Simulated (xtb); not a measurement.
**C2H11AlSSi (SMILES CC[S+]([AlH3-])[SiH3]) at GFN1-xTB**

Aim: an optimisation with harmonic vibrations of C2H11AlSSi. 

Program for the calculation: xtb 6.7.1.

17 further runs of the same task are left out: 17 set aside as unsound or not needed.

### Step 1. The system as given

C2H11AlSSi has 16 atoms, charge 0, and is taken as a singlet. SMILES: `CC[S+]([AlH3-])[SiH3]`. The shape comes from GFN2-xTB, which is rough for such elements, and wasn't checked as a minimum. This is one conformer, not always the lowest. The run starts from this shape.

Bond lengths: C1–C2 1.513 Å, C2–S3 1.832 Å, S3–Al4 2.424 Å, S3–Si5 2.178 Å, C1–H6 1.093 Å, C1–H7 1.089 Å, C1–H8 1.089 Å, C2–H9 1.090 Å, C2–H10 1.090 Å, Al4–H11 1.577 Å, Al4–H12 1.564 Å, Al4–H13 1.571 Å, Si5–H14 1.456 Å, Si5–H15 1.452 Å, Si5–H16 1.460 Å. Some angles: C1–C2–S3 113.3°, C2–S3–Al4 101.5°, C2–S3–Si5 103.2°, Al4–S3–Si5 107.6°, C1–C2–H9 110.8°, C1–C2–H10 112.1°, S3–C2–H9 104.2°, S3–C2–H10 106.9°, C2–C1–H6 109.8°, C2–C1–H7 109.5°.

### Step 2. An optimisation with harmonic vibrations at GFN1-xTB

File mol.xyz:

```xyz
16
start
C      0.718980     1.138750    -1.077690
C      0.704780     1.242090     0.432030
S     -0.065900    -0.204090     1.251570
Al     1.005670    -2.043000     0.090940
Si    -2.134610    -0.117030     0.575780
H      1.203420     0.207430    -1.380390
H      1.276010     1.976770    -1.494090
H     -0.292760     1.156800    -1.480230
H      1.719530     1.264380     0.828370
H      0.166480     2.125410     0.777190
H      0.147590    -1.999780    -1.232060
H      0.628440    -3.120560     1.160400
H      2.443440    -1.408840     0.085260
H     -2.265980    -0.518210    -0.817900
H     -2.802390    -0.995520     1.519270
H     -2.452700     1.295400     0.761560
```

On the command line:

```bash
$ xtb mol.xyz --gfn 1 -c 0 --ohess vtight > run.log 2> xtb.err
```

The program printed:

```text
* xtb version 6.7.1
[...]
          :  # basis functions                  60          :
[...]
          :  # electrons                        32          :
[...]
          :  Hamiltonian                  GFN1-xTB          :
[...]
          :  net charge                          0          :
          :  unpaired electrons                  0          :
[...]
   *** convergence criteria satisfied after 10 iterations ***
[...]
   *** GEOMETRY OPTIMIZATION CONVERGED AFTER 68 ITERATIONS ***
[...]
   *** convergence criteria satisfied after 3 iterations ***
[...]
         ::                     SUMMARY                     ::
         :::::::::::::::::::::::::::::::::::::::::::::::::::::
         :: total energy             -17.070189939465 Eh    ::
         :: gradient norm              0.000046592025 Eh/a0 ::
         :: HOMO-LUMO gap              4.469838632111 eV    ::
         ::.................................................::
         :: SCC energy               -17.224084102907 Eh    ::
         :: -> electrostatic           0.017748975534 Eh    ::
         :: repulsion energy           0.160834172629 Eh    ::
         :: dispersion energy         -0.006940009187 Eh    ::
         :: halogen bond corr.         0.000000000000 Eh    ::
         :: add. restraining           0.000000000000 Eh    ::
         :: total charge              -0.000000000000 e     ::
         :::::::::::::::::::::::::::::::::::::::::::::::::::::
[...]
        16        2.0000           -0.4098530             -11.1527 (HOMO)
        17                         -0.2455894              -6.6828 (LUMO)
[...]
 projected vibrational frequencies (cm⁻¹)
eigval :       -0.00     0.00     0.00     0.00     0.00     0.00
eigval :       34.89    49.63    72.11   104.28   113.58   128.27
eigval :      221.77   240.13   313.49   467.02   478.26   542.06
eigval :      546.03   589.36   692.91   696.55   771.39   774.16
Molecule has no symmetry elements
It seems to be the C1 point group
eigval :      783.86   816.22   827.52   874.15   997.29  1029.88
eigval :     1082.84  1224.98  1255.54  1379.98  1433.65  1452.51
[...]
         ::                  THERMODYNAMIC                  ::
         :::::::::::::::::::::::::::::::::::::::::::::::::::::
         :: total free energy         -16.996230268545 Eh   ::
         ::.................................................::
         :: total energy              -17.070189939465 Eh   ::
         :: zero point energy           0.110323970132 Eh   ::
         :: G(RRHO) w/o ZPVE           -0.036364299211 Eh   ::
         :: G(RRHO) contrib.            0.073959670921 Eh   ::
         :::::::::::::::::::::::::::::::::::::::::::::::::::::
[...]
          | TOTAL ENERGY              -17.070189939465 Eh   |
          | TOTAL ENTHALPY            -16.948156439035 Eh   |
          | TOTAL FREE ENERGY         -16.996230268545 Eh   |
          | GRADIENT NORM               0.000046580260 Eh/α |
[...]
```

Standard error:

```text
normal termination of xtb
```

Wall time 2.9 s (1 thread of Intel Xeon 6975P-C (Granite Rapids), shared host).

### Step 3. Results

At GFN1-xTB:

```
                   quantity          value
    total energy at the end   -17.07019 Eh
              dipole moment         5.48 D
                HOMO energy      -11.15 eV
                LUMO energy       -6.68 eV
              HOMO–LUMO gap        4.47 eV
          dispersion energy  -18.22 kJ/mol
 lowest harmonic wavenumber        35 cm⁻¹
highest harmonic wavenumber      3075 cm⁻¹
          zero-point energy   289.7 kJ/mol
```

**Reading.** At the final geometry: Bond lengths: C1–C2 1.515 Å, C2–S3 1.838 Å, S3–Al4 2.423 Å, S3–Si5 2.099 Å, C1–H6 1.093 Å, C1–H7 1.091 Å, C1–H8 1.090 Å, C2–H9 1.090 Å, C2–H10 1.093 Å, Al4–H11 1.547 Å, Al4–H12 1.544 Å, Al4–H13 1.548 Å, Si5–H14 1.454 Å, Si5–H15 1.450 Å, Si5–H16 1.454 Å. Some angles: C1–C2–S3 110.7°, C2–S3–Al4 107.8°, C2–S3–Si5 103.5°, Al4–S3–Si5 146.4°, C1–C2–H9 110.6°, C1–C2–H10 110.9°, S3–C2–H9 106.3°, S3–C2–H10 109.7°, C2–C1–H6 110.0°, C2–C1–H7 109.5°. All 42 modes are real, so the shape is a minimum at this level.
